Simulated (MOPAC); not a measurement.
# BH2BrO2 (SMILES OB(O)Br): levels of theory compared

Aim: a comparison of 4 runs (AM1, PM6, PM6-D3H4, PM7) of BH2BrO2. 

The calculation is run with MOPAC 23.2.5.

6 further runs of the same task are left out: 3 that didn't finish, 3 set aside as unsound or not needed.

## (1) The molecule

BH2BrO2: 6 atoms, total charge 0, spin state singlet. SMILES: `OB(O)Br`. The shape is that of a PBE0-D4/def2-TZVP optimisation. This is one conformer, not always the lowest.

Bond lengths: O1–B2 1.354 Å, B2–O3 1.347 Å, B2–Br4 1.936 Å, O1–H5 0.960 Å, O3–H6 0.962 Å. Angles: O1–B2–O3 121.5°, O1–B2–Br4 120.8°, O3–B2–Br4 117.8°, B2–O1–H5 113.7°, B2–O3–H6 112.1°.

## (2) Energy and gradient at AM1 (run 1)

calc.mop reads:

```
AM1 DISP GRADIENTS BONDS 1SCF AUX(PRECISION=6) THREADS=1
gradient of BBrH2O2

O 0.519800 1 0.855600 1 -0.555500 1
B -0.165400 1 -0.158400 1 0.024500 1
O 0.328800 1 -0.823900 1 1.085700 1
Br -1.897400 1 -0.698400 1 -0.652400 1
H 0.065300 1 1.251400 1 -1.302300 1
H 1.190900 1 -0.490300 1 1.353800 1
```

Launch:

```console
$ mopac calc.mop
```

calc.out:

```text
MOPAC v23.2.5
AM1 CALCULATION RESULTS
[...]
           Empirical Formula: H2 O2 B Br  =     6 atoms
      MOLECULAR POINT GROUP   :   Cs
[...]
     SCF FIELD WAS ACHIEVED
[...]
                              SUM =       -174.78425 KCAL/MOL = FINAL HEAT OF FORMATION
          TOTAL ENERGY            =      -1095.33095 EV
          ELECTRONIC ENERGY       =      -2447.07997 EV
          CORE-CORE REPULSION     =       1351.74901 EV
          COSMO AREA              =        101.75 SQUARE ANGSTROMS
          COSMO VOLUME            =         85.89 CUBIC ANGSTROMS
          GRADIENT NORM           =         53.30735          =       21.76263 PER ATOM
          IONIZATION POTENTIAL    =         11.273875 EV
          HOMO LUMO ENERGIES (EV) =        -11.274  0.118
          NO. OF FILLED LEVELS    =         12
          MOLECULAR WEIGHT        =        124.7286         POINT GROUP:  Cs
[...]
              NET ATOMIC CHARGES AND DIPOLE CONTRIBUTIONS
  ATOM NO.   TYPE          CHARGE      No. of ELECS.   s-Pop       p-Pop
    1          O          -0.327628        6.3276     1.83253     4.49509
    2          B           0.171035        2.8290     1.12998     1.69898
    3          O          -0.267440        6.2674     1.83927     4.42817
    4         Br          -0.074612        7.0746     1.96726     5.10735
    5          H           0.258704        0.7413     0.74130
    6          H           0.239940        0.7601     0.76006
 DIPOLE           X         Y         Z       TOTAL
 POINT-CHG.     0.757     0.822    -0.325     1.164
 HYBRID         0.546     0.563    -0.203     0.810
 SUM            1.304     1.385    -0.527     1.974
[...]
 * JOB ENDED NORMALLY *
[...]
```

It took 0.04 s on 1 thread of Arm Neoverse N1, shared host.

## (3) Energy and forces at PM6 (run 2)

calc.mop reads:

```
PM6 1SCF BONDS GRADIENTS DISP AUX(PRECISION=6) THREADS=1
BBrH2O2, PM6

O      0.519800 1     0.855600 1    -0.555500 1
B     -0.165400 1    -0.158400 1     0.024500 1
O      0.328800 1    -0.823900 1     1.085700 1
Br    -1.897400 1    -0.698400 1    -0.652400 1
H      0.065300 1     1.251400 1    -1.302300 1
H      1.190900 1    -0.490300 1     1.353800 1
```

Launch:

```console
$ mopac calc.mop
```

calc.out:

```text
MOPAC v23.2.5
PM6 CALCULATION RESULTS
[...]
           Empirical Formula: H2 O2 B Br  =     6 atoms
      MOLECULAR POINT GROUP   :   Cs
[...]
     SCF FIELD WAS ACHIEVED
[...]
                              SUM =       -170.76261 KCAL/MOL = FINAL HEAT OF FORMATION
          TOTAL ENERGY            =       -897.37913 EV
          ELECTRONIC ENERGY       =      -2137.21311 EV
          CORE-CORE REPULSION     =       1239.83397 EV
          COSMO AREA              =        101.75 SQUARE ANGSTROMS
          COSMO VOLUME            =         85.89 CUBIC ANGSTROMS
          GRADIENT NORM           =         43.09391          =       17.59301 PER ATOM
          IONIZATION POTENTIAL    =         10.921792 EV
          HOMO LUMO ENERGIES (EV) =        -10.922 -0.794
          NO. OF FILLED LEVELS    =         12
          MOLECULAR WEIGHT        =        124.7286         POINT GROUP:  Cs
[...]
              NET ATOMIC CHARGES AND DIPOLE CONTRIBUTIONS
  ATOM NO.   TYPE          CHARGE      No. of ELECS.   s-Pop       p-Pop       d-Pop
    1          O          -0.521286        6.5213     1.71732     4.80396
    2          B           0.505393        2.4946     0.85983     1.63478
    3          O          -0.464290        6.4643     1.72376     4.74053
    4         Br          -0.220708        7.2207     1.98042     5.23578     0.00450
    5          H           0.358541        0.6415     0.64146
    6          H           0.342350        0.6576     0.65765
 DIPOLE           X         Y         Z       TOTAL
 POINT-CHG.     1.646     1.400    -0.296     2.181
 HYBRID        -0.064     0.139    -0.194     0.247
 SUM            1.582     1.539    -0.490     2.261
[...]
 * JOB ENDED NORMALLY *
[...]
```

It took 0.04 s on 1 thread of Arm Neoverse N1, shared host.

Run 3 isn't shown in full; the table further down has it.

## (4) Energy and forces at PM7 (run 4)

job.mop reads:

```
PM7 1SCF DISP GRADIENTS BONDS AUX(PRECISION=9) THREADS=1
BBrH2O2, PM7

O 0.519800 1 0.855600 1 -0.555500 1
B -0.165400 1 -0.158400 1 0.024500 1
O 0.328800 1 -0.823900 1 1.085700 1
Br -1.897400 1 -0.698400 1 -0.652400 1
H 0.065300 1 1.251400 1 -1.302300 1
H 1.190900 1 -0.490300 1 1.353800 1
```

Launch:

```console
$ mopac job.mop
```

job.out:

```text
MOPAC v23.2.5
PM7 CALCULATION RESULTS
[...]
           Empirical Formula: H2 O2 B Br  =     6 atoms
      MOLECULAR POINT GROUP   :   Cs
[...]
     SCF FIELD WAS ACHIEVED
[...]
                              SUM =       -167.92966 KCAL/MOL = FINAL HEAT OF FORMATION
          TOTAL ENERGY            =       -900.14753 EV
          ELECTRONIC ENERGY       =      -2156.06115 EV
          CORE-CORE REPULSION     =       1255.91362 EV
          COSMO AREA              =        101.75 SQUARE ANGSTROMS
          COSMO VOLUME            =         85.89 CUBIC ANGSTROMS
          GRADIENT NORM           =         59.78163          =       24.40575 PER ATOM
          IONIZATION POTENTIAL    =         10.286230 EV
          HOMO LUMO ENERGIES (EV) =        -10.286 -0.612
          NO. OF FILLED LEVELS    =         12
          MOLECULAR WEIGHT        =        124.7286         POINT GROUP:  Cs
[...]
              NET ATOMIC CHARGES AND DIPOLE CONTRIBUTIONS
  ATOM NO.   TYPE          CHARGE      No. of ELECS.   s-Pop       p-Pop       d-Pop
    1          O          -0.560706        6.5607     1.76016     4.80055
    2          B           0.526104        2.4739     0.67340     1.80049
    3          O          -0.491282        6.4913     1.76570     4.72558
    4         Br          -0.180162        7.1802     1.93298     5.24496     0.00222
    5          H           0.359066        0.6409     0.64093
    6          H           0.346979        0.6530     0.65302
 DIPOLE           X         Y         Z       TOTAL
 POINT-CHG.     1.146     1.185    -0.429     1.703
 HYBRID         0.503     0.298     0.047     0.587
 SUM            1.649     1.483    -0.382     2.250
[...]
 * JOB ENDED NORMALLY *
[...]
```

Wall time 0.04 s (1 thread of Arm Neoverse N1, shared host).

## (5) Overview of the runs

| run | level | heat of formation (kcal/mol) | dipole moment (D) | HOMO energy (eV) | LUMO energy (eV) | wall time |
| --- | --- | --- | --- | --- | --- | --- |
| 1 | AM1 | -174.78 | 1.97 | -11.27 | 0.12 | 0.04 s |
| 2 | PM6 | -170.76 | 2.26 | -10.92 | -0.79 | 0.04 s |
| 3 | PM6-D3H4 | -170.99 | 2.26 | -10.92 | -0.79 | 0.04 s |
| 4 | PM7 | -167.93 | 2.25 | -10.29 | -0.61 | 0.04 s |

## (6) Results

| quantity | value |
| --- | --- |
| run 4: total energy | -33.07981 Eh |
| run 4: dipole moment | 2.25 D |
| run 4: HOMO energy | -10.29 eV |
| run 4: LUMO energy | -0.61 eV |
| run 4: HOMO–LUMO gap | 9.67 eV |
| run 4: dispersion energy | -0.61 kJ/mol |
| run 4: heat of formation at this unrelaxed shape | -167.9 kcal/mol |
| run 4: largest force on an atom | 1.725 eV/Å |

**Reading.** The dipole moment (its size) runs from 1.97 D (AM1) to 2.26 D (PM6). The HOMO–LUMO gap runs from 9.67 eV (PM7) to 11.39 eV (AM1). Force-field and semi-empirical energies have zeros of their own, so their totals don't compare. All runs together took 0.16 s, the longest 0.04 s.
